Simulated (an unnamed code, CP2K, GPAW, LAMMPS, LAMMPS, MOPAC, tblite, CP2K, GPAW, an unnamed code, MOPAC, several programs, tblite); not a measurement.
**CdS: cheap methods against density-functional theory**

Aim: run CdS through methods of unlike cost and see what each gets.

Method: no spin polarisation, static lattice; gaps from single points on the cell relaxed beforehand with r²SCAN, in LAMMPS, MOPAC, tblite, CP2K, GPAW, the unnamed code (versions at each run).

12 further runs of the same task are left out: 12 set aside as unsound or not needed.

### 1 The starting structure

The structure is cubic, space group F-43m (No. 216). The conventional cell has a = 5.878 Å, b = 5.878 Å, c = 5.878 Å, α = 90.00°, β = 90.00°, γ = 90.00°. Cd (site symmetry -43m) has 4 S at 2.55 Å as nearest neighbours. S (site symmetry -43m) has 4 Cd at 2.55 Å as nearest neighbours.

Coordinates:

```xyz
2
Lattice="0.0000 2.9392 2.9392 2.9392 0.0000 2.9392 2.9392 2.9392 0.0000" Properties=species:S:1:pos:R:3 pbc="T T T"
Cd    0.0000    0.0000    0.0000
S     1.4696    1.4696    1.4696
```

The structure type (zincblende) is imposed and need not be the compound's stable one.

### 2 CdTeZnSeHgS0.sw (force field, LAMMPS 22 Jul 2025 update 4)

A classical potential has no electrons, so it gives no gap; it was fitted to a limited set of data, and other properties can be far off.

The input, data.lmp:

```
crystal

2 atoms
2 atom types

0.0 4.15667749 xlo xhi
0.0 3.59978830 ylo yhi
0.0 3.39391296 zlo zhi
2.07833875 2.07833875 1.19992943 xy xz yz

Masses

1 112.4140
2 32.0600

Atoms

1 1 4.15667749 0.00000000 0.00000000
2 2 2.07833875 1.19992943 0.84847824
```

The input, in.lmp:

```
units metal
boundary p p p
atom_style atomic
read_data data.lmp
pair_style sw
pair_coeff * * CdTeZnSeHgS0.sw Cd S
thermo_style custom step pe press pxx pyy pzz pyz pxz pxy vol fmax
thermo_modify format float %.8f
dump 1 all custom 1 dump.lmp id type x y z fx fy fz
dump_modify 1 sort id format float %.8f
run 0
```

Run with:

```bash
$ lmp -in in.lmp -log none -nocite
```

The program printed:

```text
using 1 OpenMP thread(s) per MPI task
Reading data file ...
  triclinic box = (0 0 0) to (4.1566775 3.5997883 3.393913) with tilt (2.0783387 2.0783387 1.1999294)
WARNING: Triclinic box skew is large. LAMMPS will run inefficiently. (src/src/domain.cpp:221)
  1 by 1 by 1 MPI processor grid
  reading atoms ...
  2 atoms
WARNING: No fixes with time integration, atoms won't move
Neighbor list info ...
  max neighbors/atom: 2000, page size: 100000
  master list distance cutoff = 6.1462806
  ghost atom cutoff = 6.1462806
  binsize = 3.0731403, bins = 3 2 2
  1 neighbor lists, perpetual/occasional/extra = 1 0 0
  (1) pair sw, perpetual
      attributes: full, newton on
      pair build: full/bin/atomonly
      stencil: full/bin/3d
      bin: standard
Setting up Verlet run ...
  Unit style    : metal
  Current step  : 0
  Time step     : 0.001
   Step         PotEng         Press           Pxx            Pyy            Pzz            Pyz            Pxz            Pxy           Volume          Fmax
         0  -5.52135111 -13165.56308447 -13165.56230955 -13165.56328881 -13165.56365505 0.00079436 -0.00107638 -0.00152223 50.78365924 0.00000005

69.2% CPU use with 1 MPI tasks x 1 OpenMP threads

Nlocal:              2 ave           2 max           2 min
Histogram: 1 0 0 0 0 0 0 0 0 0
Nghost:            187 ave         187 max         187 min
Histogram: 1 0 0 0 0 0 0 0 0 0
Neighs:              0 ave           0 max           0 min
Histogram: 1 0 0 0 0 0 0 0 0 0
FullNghs:           68 ave          68 max          68 min
Histogram: 1 0 0 0 0 0 0 0 0 0

Total # of neighbors = 68
Ave neighs/atom = 34
Neighbor list builds = 0
Dangerous builds = 0
```

Pressure -1.3 GPa.

### 3 CdTeZnSeHgS0.sw: relaxing cell and atoms

data.lmp is that of step 2.

The input, in.lmp:

```
units metal
boundary p p p
atom_style atomic
read_data data.lmp
pair_style sw
pair_coeff * * CdTeZnSeHgS0.sw Cd S
thermo_style custom step pe press pxx pyy pzz pyz pxz pxy vol fmax
thermo_modify format float %.8f
dump 1 all custom 10 dump.lmp id type x y z fx fy fz
dump_modify 1 sort id format float %.8f
thermo 10
fix 1 all box/relax tri 0.0 vmax 0.001
min_style cg
minimize 0.0 1.0e-6 400 4000
minimize 0.0 1.0e-6 400 4000
unfix 1
undump 1
write_dump all custom end.lmp id type x y z modify sort id format float %.8f
run 0
```

Run with:

```bash
$ lmp -in in.lmp -log none -nocite
```

The program printed:

```text
using 1 OpenMP thread(s) per MPI task
Reading data file ...
  triclinic box = (0 0 0) to (4.1566775 3.5997883 3.393913) with tilt (2.0783387 2.0783387 1.1999294)
WARNING: Triclinic box skew is large. LAMMPS will run inefficiently. (src/src/domain.cpp:221)
  1 by 1 by 1 MPI processor grid
  reading atoms ...
  2 atoms
Neighbor list info ...
  max neighbors/atom: 2000, page size: 100000
  master list distance cutoff = 6.1462806
  ghost atom cutoff = 6.1462806
  binsize = 3.0731403, bins = 3 2 2
  1 neighbor lists, perpetual/occasional/extra = 1 0 0
  (1) pair sw, perpetual
      attributes: full, newton on
      pair build: full/bin/atomonly
      stencil: full/bin/3d
      bin: standard
Setting up cg style minimization ...
  Unit style    : metal
  Current step  : 0
WARNING: Energy due to 6 extra global DOFs will be included in minimizer energies
 (src/src/min.cpp:222)
   Step         PotEng         Press           Pxx            Pyy            Pzz            Pyz            Pxz            Pxy           Volume          Fmax
         0  -5.52135111 -13165.56308447 -13165.56230955 -13165.56328881 -13165.56365505 0.00079436 -0.00107638 -0.00152223 50.78365924 0.00000005
        10  -5.52600536 148.99278650 74.51590075 224.14025001 148.32220874 -69.99260511 -25.30373650 -15.23061683 49.65426759 0.00099277
        20  -5.52600637 0.00533960 -0.05839484 0.06920829 0.00520536 -0.03242484 0.01872551 0.01151883 49.66638368 0.00000112
        22  -5.52600637 -0.00031066 0.00470658 -0.00530245 -0.00033611 0.00552303 0.00834666 0.01006800 49.66638414 0.00000025

100.0% CPU use with 1 MPI tasks x 1 OpenMP threads

Minimization stats:
  Stopping criterion = force tolerance
  Energy initial, next-to-last, final =
      -5.5213511106077  -5.52600637129863  -5.52600637129866
  Force two-norm initial, final = 0.7227926 6.6896813e-07
  Force max component initial, final = 0.41730452 3.6306561e-07
  Final line search alpha, max atom move = 1 3.6306561e-07
  Iterations, force evaluations = 22 35

Nlocal:              2 ave           2 max           2 min
Histogram: 1 0 0 0 0 0 0 0 0 0
Nghost:            187 ave         187 max         187 min
Histogram: 1 0 0 0 0 0 0 0 0 0
Neighs:              0 ave           0 max           0 min
Histogram: 1 0 0 0 0 0 0 0 0 0
FullNghs:           68 ave          68 max          68 min
Histogram: 1 0 0 0 0 0 0 0 0 0

Total # of neighbors = 68
Ave neighs/atom = 34
Neighbor list builds = 0
Dangerous builds = 0
Setting up cg style minimization ...
  Unit style    : metal
  Current step  : 22
WARNING: Energy due to 6 extra global DOFs will be included in minimizer energies
 (src/src/min.cpp:222)
   Step         PotEng         Press           Pxx            Pyy            Pzz            Pyz            Pxz            Pxy           Volume          Fmax
        22  -5.52600637 -0.00031066 0.00470658 -0.00530245 -0.00033611 0.00552303 0.00834666 0.01006800 49.66638414 0.00000025
        23  -5.52600637 0.00018310 -0.00447781 0.00486499 0.00016211 -0.00162804 0.00394933 0.00310586 49.66638409 0.00000009

99.5% CPU use with 1 MPI tasks x 1 OpenMP threads

Minimization stats:
  Stopping criterion = force tolerance
  Energy initial, next-to-last, final =
     -5.52600637129866  -5.52600637129866  -5.52600637129866
  Force two-norm initial, final = 6.6547826e-07 3.1512985e-07
  Force max component initial, final = 3.6038328e-07 1.5081141e-07
  Final line search alpha, max atom move = 1 1.5081141e-07
  Iterations, force evaluations = 1 2

Nlocal:              2 ave           2 max           2 min
Histogram: 1 0 0 0 0 0 0 0 0 0
Nghost:            187 ave         187 max         187 min
Histogram: 1 0 0 0 0 0 0 0 0 0
Neighs:              0 ave           0 max           0 min
Histogram: 1 0 0 0 0 0 0 0 0 0
FullNghs:           68 ave          68 max          68 min
Histogram: 1 0 0 0 0 0 0 0 0 0

Total # of neighbors = 68
Ave neighs/atom = 34
Neighbor list builds = 0
Dangerous builds = 0
WARNING: No fixes with time integration, atoms won't move
Setting up Verlet run ...
  Unit style    : metal
  Current step  : 23
  Time step     : 0.001
   Step         PotEng         Press           Pxx            Pyy            Pzz            Pyz            Pxz            Pxy           Volume          Fmax
        23  -5.52600637 0.00018310 -0.00447781 0.00486499 0.00016212 -0.00162804 0.00394933 0.00310586 49.66638409 0.00000009

111.4% CPU use with 1 MPI tasks x 1 OpenMP threads

Nlocal:              2 ave           2 max           2 min
Histogram: 1 0 0 0 0 0 0 0 0 0
Nghost:            187 ave         187 max         187 min
Histogram: 1 0 0 0 0 0 0 0 0 0
Neighs:              0 ave           0 max           0 min
Histogram: 1 0 0 0 0 0 0 0 0 0
FullNghs:           68 ave          68 max          68 min
Histogram: 1 0 0 0 0 0 0 0 0 0

Total # of neighbors = 68
Ave neighs/atom = 34
Neighbor list builds = 0
Dangerous builds = 0
```

The volume goes from 25.39 to 24.83 Å³ an atom.

Further single points at scaled volumes (its own cell, shape and fractional coordinates held; logs not shown):

| volume (Å³/atom) | energy (meV/atom, from the lowest) |
| --- | --- |
| 23.34 | 18.4 |
| 24.09 | 4.4 |
| 24.83 | 0.0 |
| 25.58 | 4.1 |
| 26.32 | 15.8 |

A third-order Birch-Murnaghan fit gives V₀ = 24.83 Å³ an atom and B₀ = 61 GPa, with shape and fractional coordinates held.

### 4 GFN1-xTB (tight binding, tblite 0.8.0)

The input, run.py:

```python
import json
from ase import Atoms
from ase.build import make_supercell
from ase.units import Bohr, GPa, Hartree
from tblite.interface import Calculator

atoms = Atoms(['Cd', 'S'],
              cell=[[-0.0, 2.939215, 2.939215], [2.939215, 0.0, 2.939215], [2.939215, 2.939215, 0.0]],
              scaled_positions=[[-0.0, 0.0, 0.0], [0.25, 0.25, 0.25]],
              pbc=True)
cluster = make_supercell(atoms, [[-2, 2, 2], [-2, -2, 2], [2, -2, 2]])
calc = Calculator('GFN1-xTB', cluster.numbers, cluster.positions / Bohr, lattice=cluster.cell[:] / Bohr, periodic=cluster.pbc)
calc.set('temperature', 0.02 / Hartree)
calc.set('max-iter', 150)
res = calc.singlepoint()
levels = res.get('orbital-energies') * Hartree
nv = round(res.get('orbital-occupations').sum() / 2)
cells = len(cluster) // len(atoms)
out = {'energy_per_cell': res.get('energy') * Hartree / cells, 'homo': levels[nv - 1], 'lumo': levels[nv],
       'stress': (-res.get('virial') * Hartree / cluster.get_volume() / GPa).tolist(), 'charges': res.get('charges')[:len(atoms)].tolist(), 'electrons': 2 * nv / cells}
json.dump(out, open('results.json', 'w'))
for key, value in out.items():
    print(key, value)
```

Run with:

```bash
$ python run.py
```

The program printed:

```text
------------------------------------------------------------
  cycle        total energy    energy error   density error
------------------------------------------------------------
      1     -138.3345695232  -1.3802256E+02   6.7322804E-01
      2     -105.2607458892   3.3073824E+01   8.2660683E-01
      3     -144.1793510197  -3.8918605E+01   3.3230580E-01
      4     -147.5862572295  -3.4069062E+00   3.3719406E-02
      5     -147.6368670418  -5.0609812E-02   1.3860926E-02
      6     -147.6404896174  -3.6225756E-03   1.0158175E-02
      7     -147.6444241809  -3.9345636E-03   2.3594015E-03
      8     -147.6444926936  -6.8512670E-05   8.2105095E-04
      9     -147.6445011777  -8.4841172E-06   1.9732015E-04
     10     -147.6445015010  -3.2330055E-07   7.6353516E-05
     11     -147.6445015269  -2.5833856E-08   1.5162834E-05
------------------------------------------------------------

energy_per_cell -125.55036016944999
homo -11.74154125018234
lumo -11.741541250180857
stress [[3.4016535979385814, 7.119732276744012e-08, -7.119485728696761e-08], [7.119732269138817e-08, 3.4016535979389744, -7.119729753074915e-08], [-7.119485729728557e-08, -7.119729758259257e-08, 3.4016535979386195]]
charges [0.17112130093493638, -0.1710711619124392]
electrons 8.0
```

No gap; pressure 3.4 GPa. The 64 atoms of the cluster fold only a few k-points onto the zone centre, so gap and energy may not be converged in the cluster's size.

Further single points at scaled volumes (the reference cell, shape and fractional coordinates held; logs not shown):

| volume (Å³/atom) | energy (meV/atom, from the lowest) |
| --- | --- |
| 22.34 | 161.3 |
| 23.87 | 67.8 |
| 25.39 | 17.9 |
| 26.92 | 0.0 |
| 28.44 | 5.9 |

A third-order Birch-Murnaghan fit gives V₀ = 27.24 Å³ an atom and B₀ = 42 GPa, with shape and fractional coordinates held.

### 5 PBE/DZVP (small basis, CP2K 2026.2)

A small atomic basis brings errors of its own in gap and pressure, and the grid adds noise to the pressure.

The input, run.inp:

```
&GLOBAL
 PROJECT run
 RUN_TYPE ENERGY_FORCE
 PRINT_LEVEL LOW
&END GLOBAL
&FORCE_EVAL
 METHOD QS
 STRESS_TENSOR ANALYTICAL
 &DFT
  BASIS_SET_FILE_NAME BASIS_MOLOPT
  POTENTIAL_FILE_NAME GTH_POTENTIALS
  &QS
   EXTRAPOLATION USE_GUESS
  &END QS
  &MGRID
   CUTOFF 280
   REL_CUTOFF 50
  &END MGRID
  &XC
   &XC_FUNCTIONAL PBE
   &END XC_FUNCTIONAL
  &END XC
  &KPOINTS
   SCHEME MONKHORST-PACK 5 5 5
   SYMMETRY F
   FULL_GRID F
  &END KPOINTS
  &SCF
   ADDED_MOS 8
   EPS_SCF 1e-6
   MAX_SCF 80
   &DIAGONALIZATION
   &END DIAGONALIZATION
   &MIXING
    METHOD BROYDEN_MIXING
    ALPHA 0.3
   &END MIXING
   &SMEAR
    METHOD FERMI_DIRAC
    ELECTRONIC_TEMPERATURE [K] 232
   &END SMEAR
   &PRINT
    &ITERATION_INFO
    &END ITERATION_INFO
   &END PRINT
  &END SCF
  &PRINT
   &BAND_STRUCTURE
    FILE_NAME bands.bs
    ADDED_MOS 6
    &KPOINT_SET
     UNITS B_VECTOR
     SPECIAL_POINT 0.00000000 0.00000000 0.00000000
     NPOINTS 0
    &END KPOINT_SET
    &KPOINT_SET
     UNITS B_VECTOR
     SPECIAL_POINT -0.50000000 -0.50000000 0.00000000
     NPOINTS 0
    &END KPOINT_SET
    &KPOINT_SET
     UNITS B_VECTOR
     SPECIAL_POINT -0.37500000 -0.37500000 0.25000000
     NPOINTS 0
    &END KPOINT_SET
    &KPOINT_SET
     UNITS B_VECTOR
     SPECIAL_POINT -0.37500000 0.00000000 0.37500000
     NPOINTS 0
    &END KPOINT_SET
    &KPOINT_SET
     UNITS B_VECTOR
     SPECIAL_POINT 0.00000000 0.00000000 0.50000000
     NPOINTS 0
    &END KPOINT_SET
    &KPOINT_SET
     UNITS B_VECTOR
     SPECIAL_POINT -0.50000000 -0.25000000 0.25000000
     NPOINTS 0
    &END KPOINT_SET
    &KPOINT_SET
     UNITS B_VECTOR
     SPECIAL_POINT 0.25000000 0.00000000 0.00000000
     NPOINTS 0
    &END KPOINT_SET
    &KPOINT_SET
     UNITS B_VECTOR
     SPECIAL_POINT 0.00000000 0.25000000 0.00000000
     NPOINTS 0
    &END KPOINT_SET
    &KPOINT_SET
     UNITS B_VECTOR
     SPECIAL_POINT 0.00000000 0.00000000 0.25000000
     NPOINTS 0
    &END KPOINT_SET
    &KPOINT_SET
     UNITS B_VECTOR
     SPECIAL_POINT 0.25000000 0.25000000 0.00000000
     NPOINTS 0
    &END KPOINT_SET
    &KPOINT_SET
     UNITS B_VECTOR
     SPECIAL_POINT 0.25000000 0.00000000 0.25000000
     NPOINTS 0
    &END KPOINT_SET
    &KPOINT_SET
     UNITS B_VECTOR
     SPECIAL_POINT 0.00000000 0.25000000 0.25000000
     NPOINTS 0
    &END KPOINT_SET
    &KPOINT_SET
     UNITS B_VECTOR
     SPECIAL_POINT 0.25000000 0.25000000 0.25000000
     NPOINTS 0
    &END KPOINT_SET
   &END BAND_STRUCTURE
  &END PRINT
 &END DFT
 &SUBSYS
  &CELL
   A 4.15667749 0.00000000 0.00000000
   B 2.07833875 3.59978830 0.00000000
   C 2.07833875 1.19992943 3.39391296
  &END CELL
  &COORD
   SCALED
   Cd -0.00000000 0.00000000 0.00000000
   S 0.25000000 0.25000000 0.25000000
  &END COORD
  &KIND Cd
   BASIS_SET DZVP-MOLOPT-SR-GTH
   POTENTIAL GTH-PBE
  &END KIND
  &KIND S
   BASIS_SET DZVP-MOLOPT-SR-GTH
   POTENTIAL GTH-PBE
  &END KIND
 &END SUBSYS
 &PRINT
  &STRESS_TENSOR
  &END STRESS_TENSOR
  &FORCES
  &END FORCES
 &END PRINT
&END FORCE_EVAL
```

Run with:

```bash
$ cp2k.psmp -i run.inp
```

The program printed, shortened:

```text
[...]
 CP2K| version string:                                       CP2K version 2026.2
[...]
                             - Atoms:                                          2
[...]
                             - Spherical basis functions:                     38
[...]
 Number of electrons:                                                         18
[...]
     1 NoMix/Diag. 0.30E+00     1.73676377       -56.3721986298 -5.64E+01
[...]
    11 Broy./Diag. 0.30E+00     0.00000038       -56.3236580309  9.41E-06
  *** SCF run converged in    11 steps ***
[...]
  Overlap energy of the core charge distribution:               0.00000000021738
  Self energy of the core charge distribution:                -98.03709906323351
  Core Hamiltonian energy:                                     29.57533146933994
  Hartree energy:                                              21.04372287842409
  Exchange-correlation energy:                                 -8.90561331567672
  Electronic entropic energy:                                  -0.00000000000017
  Fermi energy:                                                 0.12976960678738
  Total energy:                                               -56.32365803092898
  Total energy (extrapolated to T->0):                        -56.32365803092890
[...]
 ENERGY| Total FORCE_EVAL ( QS ) energy [hartree]            -56.323657966638990
 FORCES| Atomic forces [hartree/bohr]
 FORCES|   Atom     x               y               z               |f|
 FORCES|      1  9.63312128E-10 -5.72091212E-09 -4.53292253E-09   7.36234965E-09
 FORCES|      2 -2.03471570E-09  5.10320271E-09  4.09487691E-09   6.85206266E-09
 FORCES| Sum    -1.07140357E-09 -6.17709411E-10 -4.38045623E-10
 FORCES| Total atomic force                                       1.31200400E-09
 STRESS| Analytical stress tensor [bar]
 STRESS|                        x                   y                   z
 STRESS|      x        2.57820549525E+04   3.11814910734E-01   2.20486447902E-01
 STRESS|      y        3.11814910734E-01   2.57815213325E+04  -7.84237469590E-03
 STRESS|      z        2.20486447902E-01  -7.84237469590E-03   2.57814730373E+04
 STRESS| 1/3 Trace                                             2.57816831074E+04
 STRESS| Determinant                                           1.71369605866E+13
[...]
```

It took 7.5 s on 2 threads of Arm Neoverse V2, shared host; peak memory 0.23 GiB.

Gap 1.06 eV; pressure 2.6 GPa.

[end of part 1 of 2]
